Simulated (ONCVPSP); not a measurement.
**An ONCV potential for Ac, from input to tests**

Do these settings give a usable potential? It is generated, then checked for transferability, scattering, ghosts and hardness.

Program: ONCVPSP 4.0.1. Reference atom: PBEsol, scalar-relativistic, spherical and spin-unpolarised. All values are calculated.

### Step 1. The design

The settings as typed:

```
element                 : actinium (Ac, Z = 89)
type                    : optimised norm-conserving Vanderbilt (ONCV)
frozen core             : [Xe] 4f14 5d10
valence charge          : 11
reference configuration : 6s2 6p6 6d1 7s2
partial waves           : 6s+7s: rc 2.55 bohr, ncon 4, nbas 7, qcut 5.1 1/bohr, 2 projectors; 6p: rc 2.50 bohr, ncon 3, nbas 6, qcut 5.2 1/bohr, 2 projectors, debl 2.8 Ha; 6d: rc 3.40 bohr, ncon 4, nbas 7, qcut 2.8 1/bohr, 2 projectors, debl 1.2 Ha; f scattering state at 0.03 Ha: rc 2.75 bohr, ncon 3, nbas 7, qcut 4.7 1/bohr, 3 projectors, debl 1.1 Ha
local potential         : polynomial inside 2.50 bohr (lpopt 1, dvloc0 0 Ha)
core correction         : Teter function, fcfact 6, rcfact 1.6
```

The nodes and maxima of the atom's own shells, from an earlier all-electron run, set the scale for the radii.

All-electron outer shells of the reference configuration (PBEsol, scalar-relativistic, ld1.x):

| shell | level (eV) | outermost node (bohr) | outermost maximum (bohr) |
| --- | --- | --- | --- |
| 5d | -80.10 | 0.45 | 0.86 |
| 6s | -40.65 | 0.83 | 1.45 |
| 6p | -20.14 | 0.95 | 1.75 |
| 7s | -3.97 | 1.90 | 3.76 |
| 6d | -2.27 | 1.17 | 2.65 |
| 7p | -1.16 | 2.40 | 5.20 |

### Step 2. The generation run

Ac.dat

```
# ATOM AND REFERENCE CONFIGURATION
# atsym  z   nc   nv     iexc    psfile
  Ac 89.00   13    4  -116133      upf
#
#   n    l    f
    1    0    2.00
    2    0    2.00
    2    1    6.00
    3    0    2.00
    3    1    6.00
    3    2   10.00
    4    0    2.00
    4    1    6.00
    4    2   10.00
    4    3   14.00
    5    0    2.00
    5    1    6.00
    5    2   10.00
    6    0    2.00
    6    1    6.00
    6    2    1.00
    7    0    2.00
#
# PSEUDOPOTENTIAL AND OPTIMIZATION
# lmax
    3
#
#   l,   rc,      ep,       ncon, nbas, qcut
    0    2.55    0.00    4    7    5.10
    1    2.50    0.00    3    6    5.20
    2    3.40    0.00    4    7    2.80
    3    2.75    0.03    3    7    4.70
#
# LOCAL POTENTIAL
# lloc, lpopt,  rc(5),   dvloc0
    4    1    2.50    0.00
#
# VANDERBILT-KLEINMAN-BYLANDER PROJECTORs
# l, nproj, debl
    0    2    1.30
    1    2    2.80
    2    2    1.20
    3    3    1.10
#
# MODEL CORE CHARGE
# icmod, fcfact, rcfact
    3    6.00    1.60
#
# LOG DERIVATIVE ANALYSIS
# epsh1, epsh2, depsh
   -3.00    5.00    0.02
#
# OUTPUT GRID
# rlmax, drl
    6.00    0.01
#
# TEST CONFIGURATIONS
# ncnf
    4
# nvcnf
#   n    l    f
    4
    6    0    2.00
    6    1    6.00
    6    2    1.00
    7    0    1.00
#
    4
    6    0    2.00
    6    1    6.00
    6    2    1.00
    7    0    0.00
#
    4
    6    0    2.00
    6    1    6.00
    6    2    0.00
    7    0    0.00
#
    4
    6    0    2.00
    6    1    5.00
    6    2    1.00
    7    0    2.00
#
```

Run with:

```console
$ oncvpsp.x < Ac.dat > Ac.out
```

The output, Ac.out (without the consistency checks and plot data):

```text
ONCVPSP  (Optimized Norm-Conservinng Vanderbilt PSeudopotential)
scalar-relativistic version 4.0.1

#   n    l    f        energy (Ha)
    1    0    2.00    -3.9354695E+03
    2    0    2.00    -7.2652472E+02
    2    1    6.00    -6.0986953E+02
    3    0    2.00    -1.8116490E+02
    3    1    6.00    -1.4851409E+02
    3    2   10.00    -1.1880359E+02
    4    0    2.00    -4.5000076E+01
    4    1    6.00    -3.4325650E+01
    4    2   10.00    -2.3116362E+01
    4    3   14.00    -1.1053732E+01
    5    0    2.00    -9.6560919E+00
    5    1    6.00    -6.4333917E+00
    5    2   10.00    -2.9436261E+00
    6    0    2.00    -1.4937808E+00
    6    1    6.00    -7.4011725E-01
    6    2    1.00    -8.3420637E-02
    7    0    2.00    -1.4605582E-01

Reference configufation results
  iterations    23
  all-electron total energy (Ha)   -2.56974433D+04

Begin loop to  construct optimized pseudo wave functions
and semi-local pseudopoentials for all angular momenta

Calculating optimized projector #   1

 for l=   0

    Fraction of norm inside rc  0.954550
    Optimizing pswf for qcut=   5.11 a_B^-1,  ecut=  13.05 Ha
    Residual kinetic energy error=  7.41D-07 Ha

    Energy error per electron        Cutoff
         Ha          eV             Ha
         0.01000     0.27211        6.42
         0.00100     0.02721        8.63
         0.00010     0.00272       10.29
         0.00001     0.00027       11.52

Calculating optimized projector #   2

 for l=   0

    Fraction of norm inside rc  0.079575
    Optimizing pswf for qcut=   5.11 a_B^-1,  ecut=  13.05 Ha
    Residual kinetic energy error=  1.53D-06 Ha

    Energy error per electron        Cutoff
         Ha          eV             Ha
         0.01000     0.27211        5.25
         0.00100     0.02721        8.24
         0.00010     0.00272       10.24
         0.00001     0.00027       11.76

   Wellstate for l =  1  n =  9
     eigenvalue =   2.0599
     asymptotic potential =   2.5599
     half-point radius =  5.2427

Calculating optimized projector #   1

 for l=   1

    Fraction of norm inside rc  0.809332
    Optimizing pswf for qcut=   5.20 a_B^-1,  ecut=  13.52 Ha
    Residual kinetic energy error=  2.17D-06 Ha

    Energy error per electron        Cutoff
         Ha          eV             Ha
         0.01000     0.27211        5.16
         0.00100     0.02721        8.68
         0.00010     0.00272       10.68
         0.00001     0.00027       12.24

Calculating optimized projector #   2

 for l=   1

    Fraction of norm inside rc  0.127834
    Optimizing pswf for qcut=   5.20 a_B^-1,  ecut=  13.52 Ha
    Residual kinetic energy error=  2.71D-05 Ha

    Energy error per electron        Cutoff
         Ha          eV             Ha
         0.01000     0.27211        7.19
         0.00100     0.02721       10.43
         0.00010     0.00272       12.48
         0.00001     0.00027       18.74

   Wellstate for l =  2  n =  8
     eigenvalue =   1.1166
     asymptotic potential =   1.6166
     half-point radius =  6.0581

Calculating optimized projector #   1

 for l=   2

    Fraction of norm inside rc  0.542036
    Optimizing pswf for qcut=   2.80 a_B^-1,  ecut=   3.92 Ha
    Residual kinetic energy error=  4.92D-04 Ha

    Energy error per electron        Cutoff
         Ha          eV             Ha
         0.01000     0.27211        2.54
         0.00100     0.02721        3.68
         0.00010     0.00272        6.94
         0.00001     0.00027       13.42

Calculating optimized projector #   2

 for l=   2

    Fraction of norm inside rc  0.228727
    Optimizing pswf for qcut=   2.80 a_B^-1,  ecut=   3.92 Ha
    Residual kinetic energy error=  3.67D-03 Ha

    Energy error per electron        Cutoff
         Ha          eV             Ha
         0.01000     0.27211        3.49
         0.00100     0.02721        4.82
         0.00010     0.00272        8.55
         0.00001     0.00027       13.89

WARNING wellstate: localized bound state found for n= 5 l= 3
WARNING this state with energy  0.00019188
WARNING will be used for the first projector

   Wellstate for l =  3  n =  7
     eigenvalue =   1.1002
     asymptotic potential =   1.6002
     half-point radius =  5.7451

   Wellstate for l =  3  n =  8
     eigenvalue =   2.2002
     asymptotic potential =   2.7002
     half-point radius =  5.3181

Calculating optimized projector #   1

 for l=   3

    Fraction of norm inside rc  0.767881
    Optimizing pswf for qcut=   4.70 a_B^-1,  ecut=  11.02 Ha
    Residual kinetic energy error=  1.13D-03 Ha

    Energy error per electron        Cutoff
         Ha          eV             Ha
         0.01000     0.27211        9.19
         0.00100     0.02721       12.12
         0.00010     0.00272       59.20

Calculating optimized projector #   2

 for l=   3

    Fraction of norm inside rc  0.207547
    Optimizing pswf for qcut=   4.70 a_B^-1,  ecut=  11.02 Ha
    Residual kinetic energy error=  8.94D-03 Ha

    Energy error per electron        Cutoff
         Ha          eV             Ha
         0.01000     0.27211       11.12
         0.00100     0.02721       28.40
         0.00010     0.00272       46.47
         0.00001     0.00027       86.60

Calculating optimized projector #   3

 for l=   3

    Fraction of norm inside rc  0.213441
    Optimizing pswf for qcut=   4.70 a_B^-1,  ecut=  11.02 Ha
    Residual kinetic energy error=  4.71D-02 Ha

    Energy error per electron        Cutoff
         Ha          eV             Ha
         0.01000     0.27211       13.02
         0.00100     0.02721       24.12
         0.00010     0.00272       46.20
         0.00001     0.00027       90.41

Construct Vanderbilt / Kleinmman-Bylander projectors

B matrix Hermiticity error, ll=   0
   1   2    1.1255E-04

  Orthonormal projector coefficients  3.8285E+00 -1.9987E-01

B matrix Hermiticity error, ll=   1
   1   2    2.3138E-04

  Orthonormal projector coefficients  2.2758E+00 -5.5265E-02

B matrix Hermiticity error, ll=   2
   1   2   -5.6552E-05

  Orthonormal projector coefficients  1.0728E+00  2.0215E-01

B matrix Hermiticity error, ll=   3
   1   2   -9.8848E-05
   1   3    1.6453E-04
   2   3    8.2772E-05

  Orthonormal projector coefficients -5.3242E+00 -3.2378E+00 -1.4494E+00

Model core correction analysis
  based on d2Exc/dn_idn_j

d2excae - all-electron derivatives

   -2.311554D-02   -1.861756D-02   -4.881990D-03   -1.620801D-03
   -1.861753D-02   -2.023226D-02   -9.508266D-03   -3.407742D-03
   -4.881951D-03   -9.508121D-03   -1.632200D-02   -1.605759D-02
   -1.620743D-03   -3.407307D-03   -1.605302D-02   -2.179172D-02

d2excps - pseudofunction derivatives with no core correction

   -3.631616D-02   -2.470634D-02   -6.097347D-03   -2.971832D-03
   -2.470761D-02   -2.321707D-02   -1.012540D-02   -4.020599D-03
   -6.097546D-03   -1.012524D-02   -1.641376D-02   -1.615194D-02
   -2.972286D-03   -4.020192D-03   -1.614738D-02   -2.191969D-02

rms 2nd derivative error    4.073466E-03

rmatch, rhocmatch    1.3983    2.5535

Teter function model core charge with specified parameters

d2excps - pseudofunction derivatives with core correction

   -1.693181D-02   -1.361196D-02   -4.207669D-03   -1.530065D-03
   -1.361191D-02   -1.493627D-02   -8.208138D-03   -3.408984D-03
   -4.207559D-03   -8.207905D-03   -1.571710D-02   -1.607060D-02
   -1.529996D-03   -3.408671D-03   -1.606606D-02   -2.177547D-02

rms 2nd derivative error    2.750814E-03

Pseudoatom total energy  -30.219366

Diagnostic tests using Vanderbilt-Kleinman-Bylander pseudopotentials
  1 or more projectors used as specified by nproj input data

   l    rcore       rmatch      e in        delta e   norm test  slope test

   0   2.5584799   2.6361609  -1.4937808   0.0000003   1.0001433   1.0001377
   0   2.5584799   2.6361609  -0.1460558   0.0000011   1.0000202   1.0000171

   1   2.5129744   2.5892737  -0.7401172   0.0000031   1.0001098   1.0001219
   1   2.5129744   2.5892737   2.0598828   0.0000778   1.0000581   1.0000581

   2   3.4094559   3.5129744  -0.0834206   0.0000001   1.0000210   1.0000234
   2   3.4094559   3.5129744   1.1165794   0.0000102   1.0001062   1.0001062

   3   2.7653860   2.8493491   0.0001919  -0.0001011   0.9997347   0.9997347
   3   2.7653860   2.8493491   1.1001919  -0.0004115   1.0002547   1.0002547
   3   2.7653860   2.8493491   2.2001919  -0.0002096   0.9999834   0.9999834

 Testing for bound ghosts
   n   l    E NL Schr. Eq   E Basis Diag.   E Cutoff

   1   0       -1.493780       -1.493780     29.15
   2   0       -0.146055       -0.132453     29.15

   2   1       -0.740114       -0.740111     24.60

   3   2       -0.083421       -0.082604     22.17

 Testing for highly-localized positive-energy ghosts
       l    <radius>/rc     E Basis Diag.   E Cutoff

Test configuration 0

   n   l     f        eae           eps        diff
   1   0  2.0000-3935.46954527
   2   0  2.0000 -726.52471717
   2   1  6.0000 -609.86952548
   3   0  2.0000 -181.16489511
   3   1  6.0000 -148.51408653
   3   2 10.0000 -118.80358663
   4   0  2.0000  -45.00007590
   4   1  6.0000  -34.32564960
   4   2 10.0000  -23.11636200
   4   3 14.0000  -11.05373150
   5   0  2.0000   -9.65609187
   5   1  6.0000   -6.43339171
   5   2 10.0000   -2.94362608
   6   0  2.0000   -1.49378079   -1.49378049    3.01D-07
   6   1  6.0000   -0.74011725   -0.74011417    3.08D-06
   6   2  1.0000   -0.08342064   -0.08342055    8.62D-08
   7   0  2.0000   -0.14605582   -0.14605475    1.07D-06

    Total energies and differences
      AE_ref= -2.56974433D+04  AE_tst= -2.56974433D+04  dif=  0.00D+00
      PS_ref= -3.02193659D+01  PS_tst= -3.02193659D+01  dif=  1.78D-14
      PSP excitation error= -1.78D-14

Test configuration 1

   n   l     f        eae           eps        diff
   1   0  2.0000-3935.68504656
   2   0  2.0000 -726.73965718
   2   1  6.0000 -610.08446339
   3   0  2.0000 -181.37986086
   3   1  6.0000 -148.72905089
   3   2 10.0000 -119.01851887
   4   0  2.0000  -45.21501683
   4   1  6.0000  -34.54057355
   4   2 10.0000  -23.33126348
   4   3 14.0000  -11.26863159
   5   0  2.0000   -9.87072812
   5   1  6.0000   -6.64789949
   5   2 10.0000   -3.15780816
   6   0  2.0000   -1.70698800   -1.70757575   -5.88D-04
   6   1  6.0000   -0.95213444   -0.95201563    1.19D-04
   6   2  1.0000   -0.27475934   -0.27459978    1.60D-04
   7   0  1.0000   -0.32005255   -0.32022883   -1.76D-04

    Total energies and differences
      AE_ref= -2.56974433D+04  AE_tst= -2.56972118D+04  dif=  2.31D-01
      PS_ref= -3.02193659D+01  PS_tst= -2.99878031D+01  dif=  2.32D-01
      PSP excitation error= -1.30D-04

Test configuration 2

   n   l     f        eae           eps        diff
   1   0  2.0000-3935.93592602
   2   0  2.0000 -726.98979109
   2   1  6.0000 -610.33458763
   3   0  2.0000 -181.62997802
   3   1  6.0000 -148.97916289
   3   2 10.0000 -119.26859974
   4   0  2.0000  -45.46502090
   4   1  6.0000  -34.79054155
   4   2 10.0000  -23.58119312
   4   3 14.0000  -11.51855450
   5   0  2.0000  -10.12007483
   5   1  6.0000   -6.89698598
   5   2 10.0000   -3.40630549
   6   0  2.0000   -1.95325664   -1.95499560   -1.74D-03
   6   1  6.0000   -1.19506475   -1.19515330   -8.85D-05
   6   2  1.0000   -0.48996283   -0.49011532   -1.52D-04

    Total energies and differences
      AE_ref= -2.56974433D+04  AE_tst= -2.56967988D+04  dif=  6.44D-01
      PS_ref= -3.02193659D+01  PS_tst= -2.95741556D+01  dif=  6.45D-01
      PSP excitation error= -7.77D-04

Test configuration 3

psatom: WARNING lschvkbb convergence error n,l,iter=   3   2   4
ea(ii),et,emin,emax -9.015388E-02 -9.916927E-02 -9.916927E-02 -9.916927E-02
run_config: WARNING for fully non-local PS atom, stg. 1
 WARNING no output for configuration 4

Test configuration 4

   n   l     f        eae           eps        diff
   1   0  2.0000-3935.85105532
   2   0  2.0000 -726.90271790
   2   1  6.0000 -610.24778130
   3   0  2.0000 -181.54142593
   3   1  6.0000 -148.89062315
   3   2 10.0000 -119.18006783
   4   0  2.0000  -45.37539610
   4   1  6.0000  -34.70080430
   4   2 10.0000  -23.49134131
   4   3 14.0000  -11.42860428
   5   0  2.0000  -10.02761657
   5   1  6.0000   -6.80383501
   5   2 10.0000   -3.31103099
   6   0  2.0000   -1.83506692   -1.83981838   -4.75D-03
   6   1  5.0000   -1.05985883   -1.06364660   -3.79D-03
   6   2  1.0000   -0.33895149   -0.33939041   -4.39D-04
   7   0  2.0000   -0.36371381   -0.36359977    1.14D-04

    Total energies and differences
      AE_ref= -2.56974433D+04  AE_tst= -2.56965484D+04  dif=  8.95D-01
      PS_ref= -3.02193659D+01  PS_tst= -2.93220005D+01  dif=  8.97D-01
      PSP excitation error= -2.51D-03
```

Wall time 7.5 s (1 thread of AMD EPYC 9R14, shared host).

The projector energies used in the f channel were 0.000, 1.100, 2.200 Ha; the program set a typed value aside.

Partial waves on a coarse radial grid (AE all-electron, PS pseudo):

```tsv
r (bohr)	6d AE	6d PS	6p AE	6p PS
0.170	0.0171	0.0008	-0.0344	0.0122
0.340	0.1294	0.0065	0.2163	0.0498
0.510	-0.0995	0.0209	-0.2912	0.1148
0.680	-0.2425	0.0465	-0.4355	0.2078
0.850	-0.2304	0.0840	-0.2055	0.3244
1.020	-0.1242	0.1330	0.1438	0.4545
1.190	0.0160	0.1917	0.4546	0.5834
1.360	0.1551	0.2572	0.6722	0.6945
1.530	0.2767	0.3259	0.7952	0.7743
1.700	0.3749	0.3930	0.8411	0.8144
1.870	0.4497	0.4537	0.8320	0.8142
2.040	0.5033	0.5036	0.7872	0.7794
2.210	0.5389	0.5400	0.7220	0.7200
2.380	0.5600	0.5623	0.6474	0.6472
2.550	0.5697	0.5722	0.5707	0.5707
2.720	0.5706	0.5724	0.4967	0.4967
2.890	0.5651	0.5658	0.4281	0.4280
3.060	0.5547	0.5549	0.3661	0.3660
3.230	0.5410	0.5410	0.3112	0.3111
3.400	0.5248	0.5248	0.2632	0.2632
3.570	0.5070	0.5069	0.2218	0.2218
3.740	0.4879	0.4879	0.1862	0.1862
3.910	0.4682	0.4682	0.1559	0.1559
4.080	0.4480	0.4480	0.1303	0.1302
4.250	0.4276	0.4276	0.1086	0.1086
4.420	0.4073	0.4073	0.0903	0.0903
```

Densities times 4π (e/bohr³); a dash where the program caps the true core:

```tsv
r (bohr)	pseudo valence	true core	model core
0.170	0.4498	–	15.04
0.510	0.9798	–	12.99
0.850	1.883	–	9.644
1.190	2.491	7.785	6.099
1.530	2.273	1.244	3.233
1.870	1.527	0.1922	1.398
2.210	0.8363	0.02975	0.4706
2.550	0.4291	0.00465	0.1123
2.890	0.2333	0.0007353	0.01508
3.230	0.1405	0.0001177	0.0003527
3.570	0.09265	1.918e-05	0.0002416
3.910	0.06456	3.14e-06	0.0002391
4.250	0.04607	5.163e-07	3.048e-05
```

### Step 3. The configuration tests of the same run

1 test gave no usable energy difference (6s2 6p6 6d0 7s0).

Excitation and ionisation energies from 6s2 6p6 6d1 7s2, with the error of the potential.

```tsv
valence configuration	charge	ΔE all-electron (eV)	error AE − PS (meV)
6s2 6p6 6d1 7s1	+1	6.298	-3.5
6s2 6p6 6d1 7s0	+2	17.536	-21
6s2 6p5 6d1 7s2	+1	24.350	-68
```

### Step 4. Logarithmic derivatives

Taken from the files of the generation run. The phase is arctan(r·R′/R) of the radial function R, unwrapped, with energies in Ha. A pole is an energy at which the radial function vanishes at the test radius. The pseudo phase is shifted by a multiple of π to meet the all-electron one at the reference energy. Levels narrower than the energy grid can be missing from the poles. The last column is the largest difference on the grid between −0.5 and +0.5 Ha.

| channel | radius (bohr) | reference (Ha) | poles AE | poles PS | window around the reference with phases within 0.05 rad (Ha) | largest difference near zero (rad) |
| --- | --- | --- | --- | --- | --- | --- |
| s | 2.59 | -0.15 | -1.31, 2.82 | -1.31, 2.76 | below 4.0 | 0.001 |
| p | 2.54 | -0.74 | -0.24, 4.28 | -0.24, 4.11 | below 4.9 | 0.002 |
| d | 3.45 | -0.08 | -2.94, 0.28, 2.53 | 0.28, 2.51 | -2.9 to 3.4 | 0.000 |
| f | 2.80 | 0.00 | 0.17, 2.57 | 0.17, 2.57 | the whole range | 0.002 |

Phases (rad) along the scan:

```tsv
E (Ha)	f AE	f PS	d AE	d PS
-2.98	1.405	1.404	1.432	-1.709
-2.54	1.389	1.389	-1.723	-1.723
-2.10	1.368	1.368	-1.742	-1.742
-1.66	1.339	1.339	-1.771	-1.771
-1.22	1.293	1.293	-1.819	-1.819
-0.78	1.204	1.203	-1.929	-1.929
-0.34	0.873	0.872	-2.541	-2.541
0.10	-1.451	-1.451	-4.558	-4.558
0.54	-1.951	-1.952	-4.859	-4.859
0.98	-3.128	-3.130	-5.424	-5.424
1.42	-4.324	-4.324	-7.456	-7.457
1.86	-4.564	-4.564	-7.729	-7.730
2.30	-4.667	-4.667	-7.820	-7.822
2.74	-4.738	-4.738	-7.882	-7.888
3.18	-4.813	-4.813	-7.953	-7.973
3.62	-4.938	-4.939	-8.118	-8.307
4.06	-5.433	-5.440	-9.907	-10.671
4.50	-7.309	-7.303	-10.791	-10.897
4.94	-7.647	-7.640	-10.904	-10.965
```

### Step 5. Plane-wave cutoff and ghosts

Read off the output, the cutoffs (Ha) at which the residual kinetic energy of the hardest occupied pseudo-wave falls to 1 and 0.1 mHa per electron: 8.7 Ha and 11 Ha.

The program's own ghost test: no bound ghost flagged; no localised positive-energy state flagged.

Cutoff (Ha) at which the first wave of each channel reaches a given error (Ha per electron):

```tsv
error	s	p	d	f
1.0e-02	6.4	5.2	2.5	9.2
3.2e-03	7.6	7.3	3.2	10.2
1.0e-03	8.6	8.7	3.7	12.1
3.2e-04	9.5	9.8	4.2	27.9
1.0e-04	10.3	10.7	6.9	59.2
```

### Step 6. Outcome

```
                                                quantity                                           value
  cutoffs for 1 and 0.1 mHa per electron, occupied waves                                8.7 Ha and 11 Ha
                                            bound ghosts                                      none found
                                          GHOST(+) flags                              none at low energy
                            largest test error (AE − PS)  -68 meV, for 6s2 6p5 6d1 7s2 (1 test unsolved)
largest phase difference near zero energy, channels read                                       0.002 rad
 rms error of d²Exc/dn², without and with the model core                               4.07 and 2.75 mHa
                 projector energies reset by the program                       f: 0.000, 1.100, 2.200 Ha
```

By total energies transferability is fair where solved: the largest error is 68 meV on 24.4 eV, for 6s2 6p5 6d1 7s2. Of the tests 1 gave no usable energy difference, which is a warning in itself. The potential is soft on the atom at that tolerance: the looser tolerance needs 8.7 Ha. That counts occupied waves only; other projectors can need more. The program's ghost test flags no bound state. Near zero energy the phases of the channels with partial waves agree within 0.002 rad.
